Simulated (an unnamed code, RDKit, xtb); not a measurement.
# [C5H13N2]+: which of the isomers drawn lies lowest?

Which of a sample of isomers of [C5H13N2]+ (charge +1) is the most stable in the gas at 298.15 K, and what are its properties? The sample is small against all isomers, and the most stable one of this formula need not be in it.

The funnel: GFN2-xTB relaxations, single points with a density functional, relaxations at PBE0-D3(BJ)/def2-SVP, harmonic vibrations (at GFN2-xTB), and a last energy at a higher level. All values are calculated.

2 further runs of the same task are left out: 2 set aside as unsound or not needed.

### 1 Drawing up candidates

Isomers were taken from a list of plausible structures; this is a sample, not all of them. That gives 13 candidates.

| label | SMILES | spin |
| --- | --- | --- |
| c073 | NC1CC[NH2+]CC1 | singlet |
| c100 | C[C@@H]1C[C@@H](N)C[NH2+]1 | singlet |
| c209 | C/C=[N+](\C)CCN | singlet |
| c215 | CC/[N+](C)=C\CN | singlet |
| c346 | CC[C@H]([NH3+])/C=N\C | singlet |
| c447 | NCCC1C[NH2+]C1 | singlet |
| c522 | NC[C@@H]1CC[NH2+]C1 | singlet |
| c525 | CN(C)/C=C\C[NH3+] | singlet |
| c604 | C[NH+](C)C1CNC1 | singlet |
| c740 | CC/[N+](C)=C/CN | singlet |
| c841 | C[C@H](N)C1C[NH2+]C1 | singlet |
| c890 | C[N+]1(C)CC(N)C1 | singlet |
| c925 | N[C@@H]1CCC[NH2+]C1 | singlet |

Candidates are built by distance geometry, with a force field where one applies, in up to four conformers (letters a to d).

### 2 First filter: tight binding

All 43 starts are relaxed the same way. One of them, c100a (taken from a list of plausible isomers, embedded by distance geometry and MMFF94), in full:

Input file start.xyz:

```xyz
20
c100a
C     -2.329435     1.351133    -0.395906
C     -1.087957     0.669873    -0.983853
C     -0.746234    -0.693666    -0.359068
C      0.712155    -0.745540    -0.185805
C      1.021808     0.682793     0.255082
N      1.328582    -1.017097    -1.533578
N      0.148529     1.490209    -0.689322
H     -3.199595     0.733953    -0.605381
H     -2.201397     1.474719     0.723155
H     -2.441816     2.343662    -0.808807
H     -1.164344     0.561112    -2.067238
H     -1.238900    -0.770276     0.653652
H     -1.225566    -1.534891    -0.970395
H      1.039329    -1.513234     0.495237
H      2.355423    -1.137983    -1.463967
H      1.033457    -1.919486    -1.875588
H      2.082291     0.957007     0.183372
H      0.669223     0.856650     1.285184
H     -0.042645     2.408686    -0.315793
H      0.673853     1.537486    -1.528243
```

Launch:

```sh
$ xtb start.xyz --gfn 2 --opt --chrg 1
```

Output, cut to the lines that bear on the results:

```text
* xtb version 6.7.1
[...]
          :  # basis functions                  41          :
[...]
          :  # electrons                        42          :
[...]
          :  Hamiltonian                  GFN2-xTB          :
[...]
          :  net charge                          1          :
          :  unpaired electrons                  0          :
[...]
   *** convergence criteria satisfied after 10 iterations ***
[...]
   *** GEOMETRY OPTIMIZATION CONVERGED AFTER 19 ITERATIONS ***
[...]
   *** convergence criteria satisfied after 3 iterations ***
[...]
         ::                     SUMMARY                     ::
         :::::::::::::::::::::::::::::::::::::::::::::::::::::
         :: total energy             -22.767011251582 Eh    ::
         :: gradient norm              0.000601582747 Eh/a0 ::
         :: HOMO-LUMO gap              8.289501318349 eV    ::
         ::.................................................::
         :: SCC energy               -23.068500804119 Eh    ::
         :: -> isotropic ES            0.102261287444 Eh    ::
         :: -> anisotropic ES         -0.013778327930 Eh    ::
         :: -> anisotropic XC          0.018516474360 Eh    ::
         :: -> dispersion             -0.011985205661 Eh    ::
         :: repulsion energy           0.301489552537 Eh    ::
         :: add. restraining           0.000000000000 Eh    ::
         :: total charge               1.000000000000 e     ::
         :::::::::::::::::::::::::::::::::::::::::::::::::::::
[...]
        21        2.0000           -0.5409059             -14.7188 (HOMO)
        22                         -0.2362724              -6.4293 (LUMO)
[...]
     #   Z          covCN         q      C6AA      α(0)
     1   6 C        3.753    -0.138    23.211     6.870
     2   6 C        3.809     0.026    20.136     6.388
     3   6 C        3.835    -0.093    22.242     6.710
     4   6 C        3.825     0.047    19.765     6.326
     5   6 C        3.785    -0.035    21.214     6.560
     6   7 N        2.638    -0.355    29.143     8.018
     7   7 N        3.572    -0.066    22.508     7.046
     8   1 H        0.925     0.092     1.856     2.130
     9   1 H        0.925     0.071     2.076     2.253
    10   1 H        0.925     0.069     2.094     2.263
    11   1 H        0.924     0.090     1.876     2.142
    12   1 H        0.925     0.088     1.903     2.157
    13   1 H        0.925     0.087     1.910     2.161
    14   1 H        0.924     0.062     2.181     2.309
[...]
molecular dipole:
                 x           y           z       tot (Debye)
 q only:        0.033       1.450      -1.252
   full:        0.277       1.382      -1.245       4.780
molecular quadrupole (traceless):
[...]
          | TOTAL ENERGY              -22.767011251582 Eh   |
          | GRADIENT NORM               0.000601582747 Eh/α |
          | HOMO-LUMO GAP               8.289501318349 eV   |
           -------------------------------------------------
[...]
```

### 3 What the search left

43 of the 43 relaxations converged; 4 ended on a minimum already found. 39 distinct structures remain, the lowest 22 here:

| label | start | SMILES after | spin | energy (kcal/mol) | note |
| --- | --- | --- | --- | --- | --- |
| c522a | drawn | NC[C@@H]1CC[NH2+]C1 | singlet | 0.0 |  |
| c073b | drawn | NC1CC[NH2+]CC1 | singlet | 0.9 |  |
| c925a | drawn | N[C@@H]1CCC[NH2+]C1 | singlet | 1.2 |  |
| c100a | drawn | C[C@@H]1C[C@@H](N)C[NH2+]1 | singlet | 4.4 |  |
| c209a | drawn | C[C@H]1[NH2+]CCN1C | singlet | 5.4 | bonds changed |
| c073a | drawn | NC1CC[NH2+]CC1 | singlet | 8.7 |  |
| c925b | drawn | N[C@@H]1CCC[NH2+]C1 | singlet | 9.4 |  |
| c100c | drawn | C[C@@H]1C[C@@H](N)C[NH2+]1 | singlet | 9.5 |  |
| c100b | drawn | C[C@@H]1C[C@@H](N)C[NH2+]1 | singlet | 10.0 |  |
| c522b | drawn | NC[C@@H]1CC[NH2+]C1 | singlet | 10.8 |  |
| c209b | drawn | C/C=[N+](\C)CCN | singlet | 12.2 |  |
| c890a | drawn | C[N+]1(C)CC(N)C1 | singlet | 12.9 |  |
| c925c | drawn | N[C@@H]1CCC[NH2+]C1 | singlet | 13.4 |  |
| c925d | drawn | N[C@@H]1CCC[NH2+]C1 | singlet | 15.0 |  |
| c209d | drawn | C/C=[N+](\C)CCN | singlet | 16.3 |  |
| c740b | drawn | CC/[N+](C)=C/CN | singlet | 16.7 |  |
| c447a | drawn | NCCC1C[NH2+]C1 | singlet | 16.8 |  |
| c522d | drawn | NC[C@@H]1CC[NH2+]C1 | singlet | 16.8 |  |
| c740a | drawn | CC/[N+](C)=C/CN | singlet | 16.9 |  |
| c215a | drawn | CC/[N+](C)=C\CN | singlet | 17.1 |  |
| c209c | drawn | C/C=[N+](\C)CCN | singlet | 17.2 |  |
| c215b | drawn | CC/[N+](C)=C\CN | singlet | 17.5 |  |

### 4 Single points on the low minima

A choice of the minima (the low ones first, few conformers of a pattern, up to a cap) and the lowest that fell apart get a single point at r2SCAN-D4/def2-SVP on the tight-binding geometry, and one at HF/STO-3G for comparison. The lowest singlets are also tried as triplets at the same geometry (label ending in t). Within 30 kcal/mol but not screened, among others: c100b, c925c, c925d, c522d, c209c, c215b, c215d, c215c, c841a, c740d and 7 more. The first, c522a:

Input file input.yaml:

```yaml
basis:
  gaussian:
    orbitals: def2-SVP
crystal:
  periodic: [false, false, false]
  atoms:
    - {symbol: C, position_ang: [0.259660, 1.076447, -0.212459]}
    - {symbol: C, position_ang: [0.714500, -0.062021, 0.716053]}
    - {symbol: C, position_ang: [1.417305, -1.199963, -0.050409]}
    - {symbol: C, position_ang: [0.321599, -2.251009, -0.296281]}
    - {symbol: C, position_ang: [-0.512186, -0.766964, 1.296531]}
    - {symbol: N, position_ang: [-0.648405, 0.557710, -1.255912]}
    - {symbol: N, position_ang: [-0.915054, -1.560246, 0.120447]}
    - {symbol: H, position_ang: [-1.375688, 1.227475, -1.480196]}
    - {symbol: H, position_ang: [-0.142682, 0.359454, -2.113693]}
    - {symbol: H, position_ang: [-0.273527, 1.819026, 0.383139]}
    - {symbol: H, position_ang: [1.134853, 1.568255, -0.645131]}
    - {symbol: H, position_ang: [1.353623, 0.359093, 1.489955]}
    - {symbol: H, position_ang: [1.852556, -0.840902, -0.979341]}
    - {symbol: H, position_ang: [2.223876, -1.621715, 0.544828]}
    - {symbol: H, position_ang: [0.250379, -2.562098, -1.337466]}
    - {symbol: H, position_ang: [0.481524, -3.135710, 0.321708]}
    - {symbol: H, position_ang: [-1.065294, -0.722299, -0.638516]}
    - {symbol: H, position_ang: [-1.708933, -2.181588, 0.264996]}
    - {symbol: H, position_ang: [-0.249919, -1.413629, 2.136006]}
    - {symbol: H, position_ang: [-1.303756, -0.083114, 1.599800]}
total_charge: 1
hamiltonian:
  xc: {name: r2SCAN}
  dispersion: d4
scf:
  lower_state_search: off
output: {orbitals: {seedname: orbitals}}
```

Launch:

```sh
$ dft run input.yaml --threads 2 --pin off --max-ram 5220MiB --events-out events.jsonl --progress --plain --runs-dir runs
```

Output, cut to the lines that bear on the results:

```text
Warning: RAYON_NUM_THREADS=2 ignored (pool sized by the plan → 2); use --threads N
Functional definition: r2SCAN
  name "r2SCAN"
[...]
1888 factors; their error is unknown
[...]
mean field -8360.08816149 eV, -307.2275732634 hartree, gradient 4.3e-6 eV, S^2 0.000000; 0 other end points of the search recorded, 0 dependent functions left out
reference -8360.08817260 eV, -307.2275736718 hartree; 28, 28 occupied and 135, 135 virtual orbitals, 1888 factors
Total energy: -8360.20625099 eV, -307.2319129727 hartree
Checks for a lower state left out: stability, starts, cluster_reference, orbital_swaps, neighbouring_geometries, increment
```

It took 3.6 s on 2 threads of Intel Xeon at 2.70GHz, shared host; peak memory 0.23 GiB.

Relative energies in kcal/mol, each column from its lowest structure that stays in one piece:

| label | SMILES | spin | GFN2-xTB | HF/STO-3G | r2SCAN-D4/def2-SVP |
| --- | --- | --- | --- | --- | --- |
| c925a | N[C@@H]1CCC[NH2+]C1 | singlet | 1.2 | 6.7 | 0.0 |
| c522a | NC[C@@H]1CC[NH2+]C1 | singlet | 0.0 | 0.0 | 1.7 |
| c073b | NC1CC[NH2+]CC1 | singlet | 0.9 | 2.1 | 1.8 |
| c100a | C[C@@H]1C[C@@H](N)C[NH2+]1 | singlet | 4.4 | 12.6 | 3.4 |
| c073a | NC1CC[NH2+]CC1 | singlet | 8.7 | 17.8 | 7.6 |
| c925b | N[C@@H]1CCC[NH2+]C1 | singlet | 9.4 | 20.3 | 9.0 |
| c100c | C[C@@H]1C[C@@H](N)C[NH2+]1 | singlet | 9.5 | 20.8 | 11.9 |
| c522b | NC[C@@H]1CC[NH2+]C1 | singlet | 10.8 | 20.6 | 13.0 |
| c209a | C[C@H]1[NH2+]CCN1C | singlet | 5.4 | 23.5 | 17.5 |
| c447a | NCCC1C[NH2+]C1 | singlet | 16.8 | 21.1 | 20.4 |
| c209b | C/C=[N+](\C)CCN | singlet | 12.2 | 52.1 | 21.1 |
| c740b | CC/[N+](C)=C/CN | singlet | 16.7 | 53.6 | 24.9 |
| c740a | CC/[N+](C)=C/CN | singlet | 16.9 | 53.8 | 25.0 |
| c215a | CC/[N+](C)=C\CN | singlet | 17.1 | 54.2 | 25.1 |
| c209d | C/C=[N+](\C)CCN | singlet | 16.3 | 59.9 | 25.1 |
| c890a | C[N+]1(C)CC(N)C1 | singlet | 12.9 | 38.2 | 33.1 |
| c073bt | NC1CC[NH2+]CC1 | triplet | – | – | 168.3 |
| c522at | NC[C@@H]1CC[NH2+]C1 | triplet | – | – | 171.1 |
| c925at | N[C@@H]1CCC[NH2+]C1 | triplet | – | – | 171.9 |

Measured from c925a, GFN2-xTB misplaces c890a by 21 kcal/mol against r2SCAN-D4/def2-SVP, so minima dropped on its energies alone could hide the lowest isomer.

### 5 Third filter: density-functional geometries

5 candidates are relaxed at PBE0-D3(BJ)/def2-SVP (chosen among the lowest in one piece, one conformer a pattern). The first, c925a:

Input file input.yaml:

```yaml
crystal:
  periodic: [false, false, false]
  atoms:
    - {symbol: C, position_ang: [0.237814, -2.217589, -0.648035]}
    - {symbol: C, position_ang: [0.977120, -2.116541, 0.690088]}
    - {symbol: C, position_ang: [0.479735, -0.919177, 1.502952]}
    - {symbol: C, position_ang: [0.475423, 0.353989, 0.665769]}
    - {symbol: C, position_ang: [0.469221, -0.907452, -1.421389]}
    - {symbol: "N", position_ang: [-1.212090, -2.247867, -0.423062]}
    - {symbol: N, position_ang: [-0.251733, 0.080926, -0.595303]}
    - {symbol: H, position_ang: [-1.704380, -2.591863, -1.241388]}
    - {symbol: H, position_ang: [-1.454645, -2.858153, 0.350110]}
    - {symbol: H, position_ang: [0.612455, -3.074452, -1.218695]}
    - {symbol: H, position_ang: [2.045183, -2.021774, 0.493370]}
    - {symbol: H, position_ang: [0.833218, -3.030306, 1.266192]}
    - {symbol: H, position_ang: [1.117948, -0.776733, 2.373527]}
    - {symbol: H, position_ang: [-0.530723, -1.112304, 1.865585]}
    - {symbol: H, position_ang: [1.493139, 0.669538, 0.425780]}
    - {symbol: H, position_ang: [-0.021798, 1.161850, 1.204305]}
    - {symbol: H, position_ang: [-0.488219, 0.937819, -1.095522]}
    - {symbol: H, position_ang: [-1.108833, -0.527334, -0.359128]}
    - {symbol: H, position_ang: [1.526796, -0.662080, -1.510529]}
    - {symbol: H, position_ang: [0.025237, -0.953599, -2.416795]}
basis:
  gaussian: {orbitals: def2-SVP}
total_charge: 1
hamiltonian: {xc: {name: PBE0}, dispersion: d3bj}
scf: {lower_state_search: "off"}
relax: {f_tol: 0.006}
```

Launch:

```sh
$ dft run input.yaml --threads 2 --pin off --max-ram 5220MiB --events-out events.jsonl --progress --plain --runs-dir runs
```

Output, cut to the lines that bear on the results:

```text
Warning: RAYON_NUM_THREADS=2 ignored (pool sized by the plan → 2); use --threads N
[...]
Functional definition: PBE0
  name "PBE0"
[...]
1882 factors; integrals over basis functions are off by at most 3.7e-4 eV
[...]
mean field -8355.56305864 eV, -307.0612788008 hartree, gradient 4.6e-6 eV, S^2 0.000000; 0 other end points of the search recorded, 0 dependent functions left out
[...]
reference -8355.56309012 eV, -307.0612799579 hartree; 28, 28 occupied and 135, 135 virtual orbitals, 1882 factors
relax step   1: F+E_penalty+E_count = -8356.01599197 eV  Δ(F+E_penalty+E_count) = +0.000e0 eV  max|allowed force component| = 5.831e-1 eV/Å  Δτ_max = 0.0000 Å  (15 SCF iters, accepted)
[...]
relax step   3: F+E_penalty+E_count = -8356.08054458 eV  Δ(F+E_penalty+E_count) = -1.464e-2 eV  max|allowed force component| = 2.250e-1 eV/Å  Δτ_max = 0.0473 Å  (19 SCF iters, accepted)
[...]
Atom 11 at     0.812759    -3.051742     1.273620 Å, force     0.000050     0.000291    -0.000454 eV/Å
Atom 12 at     1.143067    -0.767251     2.384036 Å, force    -0.000151     0.000299    -0.000281 eV/Å
Atom 13 at    -0.519244    -1.097716     1.918645 Å, force     0.000269    -0.000233    -0.000857 eV/Å
Atom 14 at     1.492677     0.702688     0.443887 Å, force    -0.000695    -0.000216    -0.000788 eV/Å
Atom 15 at    -0.043550     1.176092     1.213711 Å, force     0.000132     0.000288     0.000139 eV/Å
Atom 16 at    -0.390610     0.984564    -1.116191 Å, force     0.000454    -0.000060    -0.000340 eV/Å
Atom 17 at    -1.145757    -0.361276    -0.395467 Å, force    -0.000100    -0.000010    -0.000374 eV/Å
Atom 18 at     1.504345    -0.666358    -1.551626 Å, force     0.000363     0.000194     0.000417 eV/Å
Atom 19 at    -0.040975    -0.947039    -2.409663 Å, force    -0.000229    -0.000075    -0.000591 eV/Å
Dipole moment:    -0.170175     0.411239    -0.352896 e Å
Checks for a lower state left out: stability, starts, cluster_reference, orbital_swaps, neighbouring_geometries, increment
```

Wall time 62 s (2 threads of Intel Xeon at 2.70GHz, shared host); peak memory 0.5 GiB.

Energy change by step (eV): 0.0000, -0.0499, -0.0646, -0.0604, -0.0709, -0.0722, -0.0737, -0.0741, -0.0743, -0.0744.

After the run. Some bond lengths: C1–C2 1.531 Å, C2–C3 1.529 Å, C3–C4 1.520 Å, C1–C5 1.531 Å, C1–N6 1.459 Å, C4–N7 1.495 Å, C5–N7 1.488 Å, N6–H8 1.019 Å, N6–H9 1.019 Å, C1–H10 1.103 Å, C2–H11 1.102 Å, C2–H12 1.101 Å, C3–H13 1.100 Å, C3–H14 1.102 Å, C4–H15 1.101 Å, C4–H16 1.099 Å. Some angles: C1–C2–C3 112.0°, C2–C1–C5 108.8°, C2–C1–N6 110.7°, C5–C1–N6 105.3°, C2–C3–C4 112.3°, C3–C4–N7 109.4°, C1–C5–N7 104.4°, C4–N7–C5 112.3°, C1–C2–H11 108.3°, C1–C2–H12 110.0°.

### 6 Ranking at PBE0-D3(BJ)/def2-SVP

| label | spin | r2SCAN-D4/def2-SVP (kcal/mol) | PBE0-D3(BJ)/def2-SVP, relaxed (kcal/mol) | time |
| --- | --- | --- | --- | --- |
| c925a | singlet | 0.0 | 0.0 | 62 s |
| c522a | singlet | 1.7 | 1.3 | 50 s |
| c073b | singlet | 1.8 | 1.6 | 51 s |
| c100a | singlet | 3.4 | 4.4 | 66 s |
| c209a | singlet | 17.5 | 20.0 | 56 s |

c925a: Some bond lengths: C1–C2 1.531 Å, C2–C3 1.529 Å, C3–C4 1.520 Å, C1–C5 1.531 Å, C1–N6 1.459 Å, C4–N7 1.495 Å, C5–N7 1.488 Å, N6–H8 1.019 Å, N6–H9 1.019 Å, C1–H10 1.103 Å, C2–H11 1.102 Å, C2–H12 1.101 Å, C3–H13 1.100 Å, C3–H14 1.102 Å, C4–H15 1.101 Å, C4–H16 1.099 Å. Some angles: C1–C2–C3 112.0°, C2–C1–C5 108.8°, C2–C1–N6 110.7°, C5–C1–N6 105.3°, C2–C3–C4 112.3°, C3–C4–N7 109.4°, C1–C5–N7 104.4°, C4–N7–C5 112.3°, C1–C2–H11 108.3°, C1–C2–H12 110.0°.

c522a: Some bond lengths: C1–C2 1.534 Å, C2–C3 1.546 Å, C3–C4 1.539 Å, C2–C5 1.527 Å, C1–N6 1.474 Å, C4–N7 1.491 Å, C5–N7 1.489 Å, N6–H8 1.019 Å, N6–H9 1.020 Å, C1–H10 1.100 Å, C1–H11 1.102 Å, C2–H12 1.099 Å, C3–H13 1.099 Å, C3–H14 1.098 Å, C4–H15 1.098 Å, C4–H16 1.098 Å. Some angles: C1–C2–C3 113.3°, C1–C2–C5 110.6°, C3–C2–C5 102.6°, C2–C1–N6 111.7°, C2–C3–C4 105.7°, C3–C4–N7 103.6°, C2–C5–N7 100.1°, C4–N7–C5 105.6°, C1–C2–H12 108.3°, C3–C2–H12 111.3°.

c073b: Some bond lengths: C1–C2 1.531 Å, C2–C3 1.540 Å, C1–C5 1.531 Å, C4–C5 1.540 Å, C1–N6 1.472 Å, C3–N7 1.488 Å, C4–N7 1.488 Å, N6–H8 1.021 Å, N6–H9 1.021 Å, C1–H10 1.103 Å, C2–H11 1.100 Å, C2–H12 1.099 Å, C3–H13 1.099 Å, C3–H14 1.098 Å, N7–H15 1.076 Å, N7–H16 1.023 Å. Some angles: C1–C2–C3 111.5°, C2–C1–C5 109.7°, C2–C1–N6 108.6°, C5–C1–N6 108.6°, C2–C3–N7 108.9°, C1–C5–C4 111.5°, C5–C4–N7 108.9°, C3–N7–C4 112.5°, C1–C2–H11 109.9°, C1–C2–H12 108.7°.

c100a: Some bond lengths: C1–C2 1.512 Å, C2–C3 1.543 Å, C3–C4 1.533 Å, C4–C5 1.526 Å, C4–N6 1.455 Å, C2–N7 1.520 Å, C5–N7 1.489 Å, C1–H8 1.099 Å, C1–H9 1.101 Å, C1–H10 1.100 Å, C2–H11 1.099 Å, C3–H12 1.100 Å, C3–H13 1.099 Å, C4–H14 1.103 Å, N6–H15 1.019 Å, N6–H16 1.018 Å. Some angles: C1–C2–C3 115.0°, C1–C2–N7 111.0°, C3–C2–N7 102.3°, C2–C3–C4 105.5°, C3–C4–C5 101.0°, C3–C4–N6 109.4°, C5–C4–N6 106.0°, C4–C5–N7 98.4°, C2–N7–C5 106.2°, C1–C2–H11 110.1°.

### 7 Are they minima? Harmonic frequencies

The lowest few in one piece go on as finalists (c209a drops out). In this search the thermal terms come from GFN2-xTB at its own nearest minimum. The first, c925a:

Input file start.xyz:

```xyz
20
c925a
C      0.228445    -2.225874    -0.645576
C      0.957665    -2.125573     0.696342
C      0.489619    -0.920468     1.512924
C      0.477317     0.359975     0.694321
C      0.444488    -0.924567    -1.423510
N     -1.213972    -2.319159    -0.443569
N     -0.229175     0.115544    -0.600440
H     -1.685461    -2.711397    -1.257654
H     -1.450936    -2.916201     0.346903
H      0.650995    -3.061039    -1.230017
H      2.039171    -2.056305     0.497158
H      0.812759    -3.051742     1.273620
H      1.143067    -0.767251     2.384036
H     -0.519244    -1.097716     1.918645
H      1.492677     0.702688     0.443887
H     -0.043550     1.176092     1.213711
H     -0.390610     0.984564    -1.116191
H     -1.145757    -0.361276    -0.395467
H      1.504345    -0.666358    -1.551626
H     -0.040975    -0.947039    -2.409663
```

Launch:

```sh
$ xtb start.xyz --gfn 2 --ohess tight --chrg 1
```

Output, cut to the lines that bear on the results:

```text
* xtb version 6.7.1
[...]
          :  # basis functions                  41          :
[...]
          :  # electrons                        42          :
[...]
          :  Hamiltonian                  GFN2-xTB          :
[...]
          :  net charge                          1          :
          :  unpaired electrons                  0          :
[...]
   *** convergence criteria satisfied after 10 iterations ***
[...]
   *** GEOMETRY OPTIMIZATION CONVERGED AFTER 10 ITERATIONS ***
[...]
   *** convergence criteria satisfied after 3 iterations ***
[...]
         ::                     SUMMARY                     ::
         :::::::::::::::::::::::::::::::::::::::::::::::::::::
         :: total energy             -22.772103112361 Eh    ::
         :: gradient norm              0.000175499616 Eh/a0 ::
         :: HOMO-LUMO gap              8.975008435771 eV    ::
         ::.................................................::
         :: SCC energy               -23.068382495967 Eh    ::
         :: -> isotropic ES            0.098576048084 Eh    ::
         :: -> anisotropic ES         -0.015497910099 Eh    ::
         :: -> anisotropic XC          0.017558719081 Eh    ::
         :: -> dispersion             -0.012470160331 Eh    ::
         :: repulsion energy           0.296279383606 Eh    ::
         :: add. restraining           0.000000000000 Eh    ::
         :: total charge               1.000000000000 e     ::
         :::::::::::::::::::::::::::::::::::::::::::::::::::::
[...]
        21        2.0000           -0.5535368             -15.0625 (HOMO)
        22                         -0.2237113              -6.0875 (LUMO)
[...]
molecular dipole:
                 x           y           z       tot (Debye)
 q only:       -0.179      -1.146      -0.587
   full:       -0.298      -1.284      -0.817       3.942
molecular quadrupole (traceless):
[...]
          | TOTAL ENERGY              -22.772103112361 Eh   |
          | TOTAL ENTHALPY            -22.579963991650 Eh   |
          | TOTAL FREE ENERGY         -22.617362869146 Eh   |
          | GRADIENT NORM               0.000175497604 Eh/α |
[...]
```

### 8 Thermal terms of the finalists

As xtb prints them, at 298.15 K, with its own treatment of low modes:

| label | SMILES | spin | lowest mode (cm⁻¹) | zero-point (kcal/mol) | G − E (kcal/mol) |
| --- | --- | --- | --- | --- | --- |
| c925a | N[C@@H]1CCC[NH2+]C1 | singlet | 206 | 115.8 | 97.1 |
| c522a | NC[C@@H]1CC[NH2+]C1 | singlet | 139 | 115.2 | 96.2 |
| c073b | NC1CC[NH2+]CC1 | singlet | 26 | 115.4 | 96.3 |
| c100a | C[C@@H]1C[C@@H](N)C[NH2+]1 | singlet | 100 | 115.3 | 95.8 |

[end of part 1 of 2]
